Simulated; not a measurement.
# CdTeSe3: what a guessed cell relaxes into, part 2 of 3

The task: take a trial cell of CdTeSe3 to zero force and stress.

DFT PBE, scalar-relativistic, plane waves, PAW.

### Step 3. Rough relaxation on the coarse mesh

Edit input.yaml of step 2 so:

```diff
@@ -29 +29,6 @@
   eigenvalues: true
+relax:
+  adjacent_minimum: "off"
+  f_tol: 0.04
+  max_steps: 70
+  cell: { stress_tol: 0.4 }
```

Launch:

```
$ dft run input.yaml --threads 1 --pin off --max-ram 2560MiB --backend cpu --events-out ev --progress --plain --runs-dir out
```

Standard output:

```text
Warning: RAYON_NUM_THREADS=1 ignored (pool sized by the plan → 1); use --threads N
Engine: dft, aarch64-unknown-linux-gnu
Pseudopotentials: kind: paw
Pseudopotential: Cd, paw, valence charge 20, recommended cutoff 420 eV (normal), Cd.paw
Pseudopotential: Te, paw, valence charge 16, recommended cutoff 420 eV (normal), Te.paw
Pseudopotential: Se, paw, valence charge 16, recommended cutoff 420 eV (normal), Se.paw
Functional definition: PBE
  parameter kappa = 0.804
  parameter beta = 0.06672455060314922
  exchange = pbe_x(kappa = kappa, mu = beta*pi^2/3)
  correlation = pbe_c(beta = beta)
Crystal: 10 atoms, lattice volume = 345.737 Å³
Basis set: ecut = 420 eV, 6735 PW (Γ), exchange–correlation on 108×108×108 points (8 copies of the dense FFT grid, shifted against one another)
Bands: 101, of which v1, the nominal top of the filled ones, is band 84 counted from 1 (83 counted from 0)
Symmetry: 48 space group operations
Space group: Fm-3m (ITA 225), of the structure as read, at distance tolerance 7.0e-5 Å
k-points: 8 of 64
Non-local potential: Cd, projectors of the file, l = 0: 3, l = 1: 2, l = 2: 2, l = 3: 1
Non-local potential: Te, projectors of the file, l = 0: 2, l = 1: 2, l = 2: 2, l = 3: 2
Non-local potential: Se, projectors of the file, l = 0: 2, l = 1: 2, l = 2: 3, l = 3: 1
PAW form: soft (Blöchl's): semilocal exchange-correlation on the pseudo side does not see the compensation charge
PAW one-centre angular grid: Cd, 590 points (default); XC on 64 Gauss nodes
PAW one-centre angular grid: Te, 590 points (default); XC on 64 Gauss nodes
PAW one-centre angular grid: Se, 590 points (default); XC on 64 Gauss nodes
Initial density: superposition of atomic densities (neutral atoms: chi_scale 0, normalization atom), corrected by the library's trained network
Initial wavefunctions: pseudopotential atomic-orbital guess
Functional: x = pbe(κ = 0.804, μ = 0.2195149727645171), c = pbe(β = 0.06672455060314922)
SCF iter   1: F=—  HF=-63275.413049 eV  |F-HF|=—  |Δ(HF+E_count)|=         —  Δρ=1.14e-3  dr2=5.51e-3  ethr=1.77e-3  ⟨swp⟩=6.1  Hψ=2947  notcnv=0  defer=16
preconditioner: auto → LDOS  [metal: Δε(μ)=0.022 eV  Ē_g=9.710 eV  σ=0.100 eV  W_gap=0.12  n_scr=64 (ndim 8)  ℏωp=16.9 eV  f_vac=0.065  D(μ)=17.95/eV (n_scr^D=168)  β→1.0]
SCF iter   2: F=—  HF=-63275.417810 eV  |F-HF|=—  |Δ(HF+E_count)|=   4.76e-3  Δρ=4.36e-4  dr2=1.67e-3  ethr=3.28e-6  ⟨swp⟩=2.4  Hψ=1594  notcnv=0  defer=23
SCF iter   3: F=—  HF=-63275.417666 eV  |F-HF|=—  |Δ(HF+E_count)|=   1.44e-4  Δρ=4.48e-4  dr2=6.05e-4  ethr=9.97e-7  ⟨swp⟩=2.0  Hψ=1415  notcnv=0  defer=23
SCF iter   4: F=—  HF=-63275.417515 eV  |F-HF|=—  |Δ(HF+E_count)|=   1.52e-4  Δρ=9.67e-5  dr2=6.03e-5  ethr=3.60e-7  ⟨swp⟩=2.0  Hψ=1414  notcnv=0  defer=23
SCF iter   5: F=—  HF=-63275.417484 eV  |F-HF|=—  |Δ(HF+E_count)|=   3.04e-5  Δρ=4.58e-5  dr2=7.79e-6  ethr=3.59e-8  ⟨swp⟩=2.0  Hψ=983  notcnv=0  defer=23
SCF iter   6: F=—  HF=-63275.417483 eV  |F-HF|=—  |Δ(HF+E_count)|=   1.59e-6  Δρ=1.43e-5  dr2=8.85e-7  ethr=4.64e-9  ⟨swp⟩=2.0  Hψ=1407  notcnv=0  defer=23
SCF iter   7: F=—  HF=-63275.417482 eV  |F-HF|=—  |Δ(HF+E_count)|=   2.58e-8  Δρ=6.35e-6  dr2=2.20e-7  ethr=5.27e-10  ⟨swp⟩=2.0  Hψ=1394  notcnv=0  defer=23
SCF iter   8: F=-63275.417482 eV  HF=-63275.417482 eV  |F-HF|=1.76e-8  |Δ(HF+E_count)|=   4.02e-9  Δρ=1.85e-6  dr2=2.71e-8  ethr=5.95e-11  ⟨swp⟩=10.9  Hψ=3548  notcnv=0
SCF 1 converged in 8 iterations: F = -63275.417482 eV  dr2 = 2.71e-8
relax step   1: F+E_penalty+E_count = -63275.41748247 eV  Δ(F+E_penalty+E_count) = +0.000e0 eV  max|allowed force component| = 1.355e0 eV/Å  Δτ_max = 0.0000 Å  P = -3.831 GPa  Ω = 345.737 Å³  (8 SCF iters, dr2 threshold 1.00e-7 eV, accepted)
Crystal: 10 atoms, lattice volume = 306.291 Å³
Basis set: ecut = 420 eV, 5961 PW (Γ), exchange–correlation on 108×108×108 points (8 copies of the dense FFT grid, shifted against one another)
Initial density: handed on by an earlier stage of this run
Initial wavefunctions: those handed on with the density
iter 1 solved again at ethr=4.47e-4 eV; its pass at ethr=3.10e-3 eV (dr2=7.50e-1 eV) is discarded
SCF iter   1: F=—  HF=-63277.522308 eV  |F-HF|=—  |Δ(HF+E_count)|=         —  Δρ=1.19e-2  dr2=7.50e-1  ethr=4.47e-4  ⟨swp⟩=2.6  Hψ=3579  notcnv=0  defer=1
preconditioner: auto → LDOS  [metal: Δε(μ)=0.089 eV  Ē_g=10.178 eV  σ=0.100 eV  W_gap=0.43  n_scr=64 (ndim 8)  ℏωp=18.0 eV  f_vac=0.032  D(μ)=12.77/eV (n_scr^D=112)  β→1.0]
SCF iter   2: F=—  HF=-63277.410872 eV  |F-HF|=—  |Δ(HF+E_count)|=   1.11e-1  Δρ=6.43e-3  dr2=1.80e-1  ethr=4.47e-4  ⟨swp⟩=3.1  Hψ=1564  notcnv=0  defer=7
SCF iter   3: F=—  HF=-63277.362432 eV  |F-HF|=—  |Δ(HF+E_count)|=   4.84e-2  Δρ=1.09e-3  dr2=8.23e-3  ethr=1.07e-4  ⟨swp⟩=2.2  Hψ=1342  notcnv=0  defer=65
SCF iter   4: F=—  HF=-63277.361165 eV  |F-HF|=—  |Δ(HF+E_count)|=   1.27e-3  Δρ=4.22e-4  dr2=5.65e-4  ethr=4.90e-6  ⟨swp⟩=2.0  Hψ=1365  notcnv=0  defer=65
SCF iter   5: F=—  HF=-63277.360970 eV  |F-HF|=—  |Δ(HF+E_count)|=   1.95e-4  Δρ=9.75e-5  dr2=3.39e-5  ethr=3.36e-7  ⟨swp⟩=2.2  Hψ=1362  notcnv=0  defer=65
SCF iter   6: F=—  HF=-63277.360972 eV  |F-HF|=—  |Δ(HF+E_count)|=   2.32e-6  Δρ=2.44e-5  dr2=3.12e-6  ethr=2.02e-8  ⟨swp⟩=2.0  Hψ=972  notcnv=0  defer=65
SCF iter   7: F=-63277.360972 eV  HF=-63277.360972 eV  |F-HF|=2.33e-7  |Δ(HF+E_count)|=   2.12e-7  Δρ=1.04e-5  dr2=2.42e-7  ethr=5.95e-10  ⟨swp⟩=10.9  Hψ=3698  notcnv=0
SCF 2 converged in 7 iterations: F = -63277.360972 eV  dr2 = 2.42e-7
relax step   2: F+E_penalty+E_count = -63277.36097167 eV  Δ(F+E_penalty+E_count) = -1.943e0 eV  max|allowed force component| = 1.840e-1 eV/Å  Δτ_max = 0.1963 Å  P = -3.270 GPa  Ω = 306.291 Å³  energy of the carried Pulay correction = +4.600e-3 eV  (7 SCF iters, dr2 threshold 1.00e-6 eV, accepted)
Crystal: 10 atoms, lattice volume = 262.118 Å³
Basis set: ecut = 420 eV, 5065 PW (Γ), exchange–correlation on 108×108×108 points (8 copies of the dense FFT grid, shifted against one another)
iter 1 solved again at ethr=5.03e-5 eV; its pass at ethr=3.10e-3 eV (dr2=8.45e-2 eV) is discarded
SCF iter   1: F=—  HF=-63277.525176 eV  |F-HF|=—  |Δ(HF+E_count)|=         —  Δρ=4.59e-3  dr2=8.48e-2  ethr=5.03e-5  ⟨swp⟩=3.1  Hψ=3985  notcnv=0
preconditioner: auto → LDOS  [metal: Δε(μ)=0.051 eV  Ē_g=10.758 eV  σ=0.100 eV  W_gap=0.27  n_scr=64 (ndim 8)  ℏωp=19.5 eV  f_vac=0.015  D(μ)=8.14/eV (n_scr^D=58)  β→1.0]
SCF iter   2: F=—  HF=-63277.512668 eV  |F-HF|=—  |Δ(HF+E_count)|=   1.25e-2  Δρ=2.19e-3  dr2=2.73e-2  ethr=5.03e-5  ⟨swp⟩=2.2  Hψ=1554  notcnv=0
SCF iter   3: F=—  HF=-63277.506827 eV  |F-HF|=—  |Δ(HF+E_count)|=   5.84e-3  Δρ=4.42e-4  dr2=1.17e-3  ethr=1.63e-5  ⟨swp⟩=2.0  Hψ=1155  notcnv=0
SCF iter   4: F=—  HF=-63277.506625 eV  |F-HF|=—  |Δ(HF+E_count)|=   2.02e-4  Δρ=1.87e-4  dr2=6.97e-5  ethr=6.96e-7  ⟨swp⟩=2.0  Hψ=1447  notcnv=0
SCF iter   5: F=—  HF=-63277.506563 eV  |F-HF|=—  |Δ(HF+E_count)|=   6.12e-5  Δρ=3.18e-5  dr2=4.45e-6  ethr=4.15e-8  ⟨swp⟩=2.0  Hψ=1448  notcnv=0
SCF iter   6: F=-63277.506563 eV  HF=-63277.506564 eV  |F-HF|=4.77e-7  |Δ(HF+E_count)|=   1.81e-7  Δρ=1.16e-5  dr2=6.51e-7  ethr=5.95e-10  ⟨swp⟩=8.8  Hψ=3584  notcnv=0
SCF 3 converged in 6 iterations: F = -63277.506563 eV  dr2 = 6.51e-7
relax step   3: F+E_penalty+E_count = -63277.50656307 eV  Δ(F+E_penalty+E_count) = -1.456e-1 eV  max|allowed force component| = 6.016e-1 eV/Å  Δτ_max = 0.0568 Å  P = +3.017 GPa  Ω = 262.118 Å³  energy of the carried Pulay correction = +1.109e-2 eV  (6 SCF iters, dr2 threshold 1.00e-6 eV, accepted)
Crystal: 10 atoms, lattice volume = 278.341 Å³
Basis set: ecut = 420 eV, 5521 PW (Γ), exchange–correlation on 108×108×108 points (8 copies of the dense FFT grid, shifted against one another)
iter 1 solved again at ethr=1.74e-5 eV; its pass at ethr=3.10e-3 eV (dr2=2.93e-2 eV) is discarded
SCF iter   1: F=—  HF=-63277.705163 eV  |F-HF|=—  |Δ(HF+E_count)|=         —  Δρ=2.68e-3  dr2=2.99e-2  ethr=1.74e-5  ⟨swp⟩=2.8  Hψ=3631  notcnv=0
preconditioner: auto → LDOS  [metal: Δε(μ)=0.042 eV  Ē_g=10.458 eV  σ=0.100 eV  W_gap=0.23  n_scr=64 (ndim 8)  ℏωp=18.9 eV  f_vac=0.023  D(μ)=10.55/eV (n_scr^D=64)  β→1.0]
SCF iter   2: F=—  HF=-63277.700572 eV  |F-HF|=—  |Δ(HF+E_count)|=   4.59e-3  Δρ=1.33e-3  dr2=6.00e-3  ethr=1.74e-5  ⟨swp⟩=2.0  Hψ=1536  notcnv=0
SCF iter   3: F=—  HF=-63277.698810 eV  |F-HF|=—  |Δ(HF+E_count)|=   1.76e-3  Δρ=2.90e-4  dr2=7.77e-4  ethr=3.57e-6  ⟨swp⟩=2.0  Hψ=1429  notcnv=0
SCF iter   4: F=—  HF=-63277.698654 eV  |F-HF|=—  |Δ(HF+E_count)|=   1.56e-4  Δρ=1.66e-4  dr2=8.44e-5  ethr=4.62e-7  ⟨swp⟩=2.0  Hψ=1128  notcnv=0
SCF iter   5: F=—  HF=-63277.698635 eV  |F-HF|=—  |Δ(HF+E_count)|=   1.87e-5  Δρ=2.65e-5  dr2=5.24e-6  ethr=5.02e-8  ⟨swp⟩=2.0  Hψ=1415  notcnv=0
SCF iter   6: F=-63277.698634 eV  HF=-63277.698635 eV  |F-HF|=3.62e-8  |Δ(HF+E_count)|=   6.45e-7  Δρ=5.76e-6  dr2=9.03e-8  ethr=5.95e-10  ⟨swp⟩=9.2  Hψ=3820  notcnv=0
SCF 4 converged in 6 iterations: F = -63277.698634 eV  dr2 = 9.03e-8
relax step   4: F+E_penalty+E_count = -63277.69863450 eV  Δ(F+E_penalty+E_count) = -1.921e-1 eV  max|allowed force component| = 9.429e-4 eV/Å  Δτ_max = 0.0372 Å  P = -0.089 GPa  Ω = 278.341 Å³  energy of the carried Pulay correction = +8.505e-3 eV  (6 SCF iters, dr2 threshold 1.00e-6 eV, accepted)
Basis set: ecut = 420 eV, 5521 PW (Γ), exchange–correlation on 100×100×100 points (8 copies of the dense FFT grid, shifted against one another)
Initial wavefunctions: pseudopotential atomic-orbital guess (no wavefunctions were taken with the density)
iter 1 solved again at ethr=1.13e-7 eV; its pass at ethr=3.10e-3 eV (dr2=1.90e-4 eV) is discarded
SCF iter   1: F=—  HF=-63277.691394 eV  |F-HF|=—  |Δ(HF+E_count)|=         —  Δρ=2.58e-4  dr2=2.84e-5  ethr=1.13e-7  ⟨swp⟩=3.2  Hψ=5032  notcnv=0
preconditioner: auto → LDOS  [metal: Δε(μ)=0.042 eV  Ē_g=10.462 eV  σ=0.100 eV  W_gap=0.23  n_scr=64 (ndim 8)  ℏωp=18.9 eV  f_vac=0.023  D(μ)=10.42/eV (n_scr^D=64)  β→1.0]
SCF iter   2: F=—  HF=-63277.691383 eV  |F-HF|=—  |Δ(HF+E_count)|=   1.06e-5  Δρ=1.11e-4  dr2=1.97e-5  ethr=1.69e-8  ⟨swp⟩=2.0  Hψ=1476  notcnv=0
SCF iter   3: F=—  HF=-63277.691454 eV  |F-HF|=—  |Δ(HF+E_count)|=   7.08e-5  Δρ=1.85e-5  dr2=6.74e-7  ethr=1.17e-8  ⟨swp⟩=2.0  Hψ=1475  notcnv=0
SCF iter   4: F=—  HF=-63277.691332 eV  |F-HF|=—  |Δ(HF+E_count)|=   1.23e-4  Δρ=4.34e-6  dr2=6.85e-8  ethr=4.01e-10  ⟨swp⟩=2.0  Hψ=1476  notcnv=0
SCF iter   5: F=—  HF=-63277.691332 eV  |F-HF|=—  |Δ(HF+E_count)|=   2.91e-9  Δρ=2.22e-6  dr2=2.17e-8  ethr=4.08e-11  ⟨swp⟩=2.0  Hψ=1387  notcnv=0
SCF iter   6: F=-63277.691332 eV  HF=-63277.691332 eV  |F-HF|=4.95e-10  |Δ(HF+E_count)|=   5.14e-9  Δρ=3.78e-7  dr2=6.79e-10  ethr=3.81e-12  ⟨swp⟩=4.8  Hψ=3248  notcnv=0
SCF 5 converged in 6 iterations: F = -63277.691332 eV  dr2 = 6.79e-10
relax step   5: F+E_penalty+E_count = -63277.69133152 eV  Δ(F+E_penalty+E_count) = +7.303e-3 eV  max|allowed force component| = 1.041e-3 eV/Å  Δτ_max = 0.0000 Å  P = -0.103 GPa  Ω = 278.341 Å³  stress off target by 1.03e-1 GPa  SCF on the basis re-selected at this cell (its energy is not comparable with the rows above)  (6 SCF iters)
basis re-selected at this cell: Δ(F+E_penalty+E_count) = +7.303e-3 eV, ΔP = -0.014 GPa vs the last step (what re-selecting the basis moved, of the pressure what is left beyond the Pulay correction that the steps carried, after the strain that the cell walked since its last selection, with what the two solves' SCF thresholds leave and, on support functions, any second-order correction that the steps lacked; it is no measure of the basis error at this ecutwfc). The dense FFT grid was sized anew with the basis: this SCF ran on 50×50×50 points, the steps before it on 54×54×54, so part of this shift can come from that change (see relax.cell in the input reference). This SCF's stress stands 1.03e-1 GPa from its target on what of the cell is left free (relax.cell.stress_tol is 4.00e-1 GPa) and its largest allowed force component is 1.04e-3 eV/Å (relax.f_tol is 4.00e-2 eV/Å): within both
SCF converged after 6 iterations
Free energy (F): -63277.691332 eV
Harris-Foulkes:  -63277.691332 eV  (|F-HF|=4.95e-10)
Internal energy: -63277.639216 eV  (E = F + TS)
E sigma→0 (E₀):  -63277.665274 eV
Entropy (-TS):   -0.052116 eV (-5.212 meV/atom)
Fermi energy:    7.672800 eV
--- Per-component energies (eV) ---
  E_band       = -3896.387979
  E_kinetic    = 2066.152460
  E_local      = -25726.823767  (includes V_loc(G=0)·N_el)
  E_nonlocal   = -4126.571450
  E_hartree    = 12822.265111
  E_xc         = -1217.757900
  E_vxc        = -1227.869595  (∫ρ·V_xc dr)
  E_paw        = -28957.875684  (= ΣΔE_a)
  E_vpaw       = -525.802582  (= ΣTr[D̂ρ^β])
  E_aug_tail   = -0.003755  (compensation charges beyond the density's cutoff)
  E_ewald      = -18137.024230
  E_smearing   = -0.052116  (= −TS)
  E_closure    = -0.000000  (closes the sum)
  Σ components = -63277.691332   (vs F -63277.691332, Δ=0.00e0)
--- Forces (eV/Å), atoms counted from 1 ---
  atom   1  Cd     0.00000000    -0.00000000     0.00000000
  atom   2  Cd     0.00000000    -0.00000000    -0.00000000
  atom   3  Te    -0.00000000    -0.00000000     0.00000000
  atom   4  Te     0.00000000     0.00000000    -0.00000000
  atom   5  Se     0.00104121    -0.00000000    -0.00000000
  atom   6  Se    -0.00104121     0.00000000     0.00000000
  atom   7  Se    -0.00000000     0.00104121    -0.00000000
  atom   8  Se     0.00000000    -0.00104121     0.00000000
  atom   9  Se     0.00000000     0.00000000     0.00104121
  atom  10  Se    -0.00000000    -0.00000000    -0.00104121
  max |Σ_I F_I| component: 9.88e-22 eV/Å
--- Stress (GPa, compression-positive) ---
       -0.102692       0.000000       0.000000
        0.000000      -0.102692       0.000000
        0.000000       0.000000      -0.102692
  P = ⅓ Tr σ = -0.1027 GPa (-1.027 kbar)
--- Band table (eV; the first three rows and the last of 8) ---
  k-point 0: bands = ["-94.7160", "-94.7157", "-55.7815", "-55.7815", "-55.7815", "-55.7811", "-55.7811", "-55.7811", "-39.6864", "-39.6858", "-39.6858", "-39.6855", "-39.6855", "-39.6855", "-39.6684", "-39.6684", "-39.6684", "-39.6678", "-39.6678", "-39.6678", "-39.6676", "-39.6676", "-39.6676", "-39.6670", "-39.6670", "-39.6670", "-39.6323", "-39.6323", "-39.6320", "-39.6320", "-39.6320", "-39.6317", "-39.6316", "-39.6315", "-39.6315", "-39.6315", "-39.6314", "-39.6314", "-29.5548", "-29.5548", "-29.5547", "-29.5547", "-29.5532", "-29.5532", "-29.5532", "-29.5532", "-29.5532", "-29.5532", "-5.6818", "-4.5263", "-4.5263", "-4.4640", "-4.4640", "-4.4640", "-2.6891", "-2.4820", "-1.2765", "-1.2765", "-0.7575", "-0.7575", "-0.7575", "-0.6537", "-0.6537", "-0.6537", "0.0219", "0.0219", "1.1242", "3.5640", "3.5640", "3.5640", "4.0512", "4.0512", "4.0512", "6.2861", "6.2861", "6.2861", "6.9172", "6.9172", "6.9172", "8.1129", "8.1129", "8.1129", "8.4774", "8.4774", "8.5086", "8.7532", "8.7532", "8.7532", "8.8267", "8.8267", "8.8267", "12.6450", "12.6450", "12.6450", "12.8230", "12.8230", "13.8374", "13.8374", "13.8374", "14.2574", "15.0430"]
  k-point 1: bands = ["-94.7160", "-94.7157", "-55.7815", "-55.7815", "-55.7815", "-55.7811", "-55.7811", "-55.7811", "-39.6863", "-39.6857", "-39.6857", "-39.6856", "-39.6855", "-39.6855", "-39.6683", "-39.6683", "-39.6683", "-39.6679", "-39.6678", "-39.6678", "-39.6676", "-39.6676", "-39.6675", "-39.6671", "-39.6671", "-39.6670", "-39.6322", "-39.6322", "-39.6321", "-39.6321", "-39.6320", "-39.6317", "-39.6317", "-39.6315", "-39.6315", "-39.6315", "-39.6314", "-39.6314", "-29.5547", "-29.5547", "-29.5547", "-29.5547", "-29.5532", "-29.5532", "-29.5532", "-29.5532", "-29.5532", "-29.5532", "-5.5328", "-4.6768", "-4.5221", "-4.5221", "-4.4786", "-4.4786", "-2.7153", "-2.5536", "-1.1306", "-1.1306", "-0.7401", "-0.7401", "-0.7283", "-0.6672", "-0.6672", "-0.6662", "-0.2439", "-0.2439", "1.5404", "3.4368", "4.0448", "4.0448", "4.2555", "4.2555", "4.5541", "5.8538", "6.1527", "6.1527", "6.8429", "6.8429", "7.0621", "7.3749", "7.3749", "7.7345", "7.8985", "7.9487", "8.0327", "8.0327", "8.6384", "8.6384", "8.7545", "8.7545", "9.6516", "12.3842", "13.3652", "13.3652", "13.7910", "13.7910", "14.4271", "14.5644", "14.5644", "14.7330", "15.0870"]
  k-point 2: bands = ["-94.7160", "-94.7157", "-55.7815", "-55.7815", "-55.7815", "-55.7811", "-55.7811", "-55.7811", "-39.6859", "-39.6859", "-39.6856", "-39.6856", "-39.6856", "-39.6856", "-39.6681", "-39.6681", "-39.6680", "-39.6680", "-39.6680", "-39.6680", "-39.6673", "-39.6673", "-39.6673", "-39.6673", "-39.6673", "-39.6673", "-39.6321", "-39.6321", "-39.6321", "-39.6321", "-39.6318", "-39.6318", "-39.6316", "-39.6316", "-39.6315", "-39.6315", "-39.6315", "-39.6315", "-29.5547", "-29.5547", "-29.5547", "-29.5547", "-29.5532", "-29.5532", "-29.5532", "-29.5532", "-29.5532", "-29.5532", "-5.1370", "-5.1367", "-4.5055", "-4.5055", "-4.5054", "-4.5054", "-2.6778", "-2.6778", "-0.7419", "-0.7419", "-0.7416", "-0.7416", "-0.6987", "-0.6987", "-0.6983", "-0.6983", "-0.6901", "-0.6897", "2.5336", "2.5338", "4.6315", "4.6315", "4.6316", "4.6316", "5.8554", "5.8554", "6.0730", "6.0730", "6.0734", "6.0734", "6.6314", "6.6315", "7.3455", "7.3455", "7.3457", "7.3457", "7.4468", "7.4470", "8.6487", "8.6487", "8.6488", "8.6488", "11.1980", "11.1986", "14.2479", "14.2479", "14.2481", "14.2481", "14.8882", "14.8883", "15.9805", "15.9806", "15.9807"]
  k-point 7: bands = ["-94.7160", "-94.7157", "-55.7815", "-55.7815", "-55.7815", "-55.7811", "-55.7811", "-55.7811", "-39.6860", "-39.6860", "-39.6857", "-39.6857", "-39.6855", "-39.6855", "-39.6682", "-39.6682", "-39.6677", "-39.6677", "-39.6677", "-39.6677", "-39.6677", "-39.6677", "-39.6677", "-39.6677", "-39.6672", "-39.6672", "-39.6322", "-39.6322", "-39.6320", "-39.6320", "-39.6319", "-39.6319", "-39.6316", "-39.6316", "-39.6315", "-39.6315", "-39.6314", "-39.6314", "-29.5547", "-29.5547", "-29.5547", "-29.5547", "-29.5532", "-29.5532", "-29.5532", "-29.5532", "-29.5532", "-29.5532", "-5.0661", "-5.0659", "-4.5765", "-4.5765", "-4.5057", "-4.5056", "-2.6884", "-2.6884", "-1.1506", "-1.1506", "-0.7115", "-0.7115", "-0.6983", "-0.6979", "-0.6749", "-0.6749", "-0.4447", "-0.4446", "3.3529", "3.3532", "4.3812", "4.3812", "5.0977", "5.0977", "5.3505", "5.3506", "5.7604", "5.7607", "5.8461", "5.8461", "6.8357", "6.8357", "6.9425", "6.9428", "7.3235", "7.3235", "7.5322", "7.5324", "8.0815", "8.0816", "8.2796", "8.2796", "12.7891", "12.7897", "14.3137", "14.3137", "15.3647", "15.3647", "15.6591", "15.6591", "15.6767", "15.6768", "15.9515"]
--- Relaxed structure (4 steps of the walk, 4 accepted, 1 SCFs on fresh bases) ---
  F+E_penalty+E_count = -63277.69133152 eV   max|allowed force component| = 1.041e-3 eV/Å   (the final SCF, on the basis selected at the relaxed cell)
  cell:  # Å, volume = 278.3411 Å³
    - [-2.8024546059477343e-33, 5.182219448677773, 5.182219448677773]
    - [5.182219448677773, -1.5222424069723973e-33, 5.182219448677773]
    - [5.182219448677773, 5.182219448677773, 1.8852876521713686e-33]
  atoms:
    - { symbol: Cd, position: [0.5, 0.5, 0.5] }
    - { symbol: Cd, position: [5.605283999767573e-19, 1.8684279999224648e-19, -4.359665333152545e-19] }
    - { symbol: Te, position: [0.25, 0.25, 0.25] }
    - { symbol: Te, position: [0.75, 0.75, 0.75] }
    - { symbol: Se, position: [0.25000706322387556, 0.7499929367761244, 0.7499929367761244] }
    - { symbol: Se, position: [0.7499929367761242, 0.2500070632238758, 0.2500070632238758] }
    - { symbol: Se, position: [0.7499929367761244, 0.25000706322387556, 0.7499929367761244] }
    - { symbol: Se, position: [0.2500070632238758, 0.7499929367761242, 0.2500070632238758] }
    - { symbol: Se, position: [0.7499929367761244, 0.7499929367761244, 0.25000706322387556] }
    - { symbol: Se, position: [0.2500070632238758, 0.2500070632238758, 0.7499929367761242] }
```

Wall time 1.8 min (1 thread of Arm Neoverse V1, shared host); peak memory 0.71 GiB.

The steps of the relaxation:

| step | E - E(step 1) (eV/cell) | largest force component (eV/Å) | pressure (GPa) | volume (Å³) |
| --- | --- | --- | --- | --- |
| 1 | 0.0000 | 1.3553 | -3.83 | 345.74 |
| 2 | -1.9435 | 0.1840 | -3.27 | 306.29 |
| 3 | -2.0891 | 0.6016 | 3.02 | 262.12 |
| 4 | -2.2812 | 0.0009 | -0.09 | 278.34 |
| 5 | -2.2739 | 0.0010 | -0.10 | 278.34 |

Step 1 is the start. Step 5 repeats the geometry before it on a plane-wave basis chosen anew for that cell, so its energy need not be comparable with the rows above.

Lengths and angles in the start's conventional setting:

|  | before | after | change |
| --- | --- | --- | --- |
| a (Å) | 11.141 | 10.364 | -7.0 % |
| b (Å) | 11.141 | 10.364 | -7.0 % |
| c (Å) | 11.141 | 10.364 | -7.0 % |
| volume (Å³/atom) | 34.57 | 27.83 | -19.5 % |
| shortest distance (Å) | 2.569 | 2.591 | +0.8 % |
| space group (0.01 Å) | Fm-3m | Pm-3m | changed |

(Continued in part 3 of 3.)
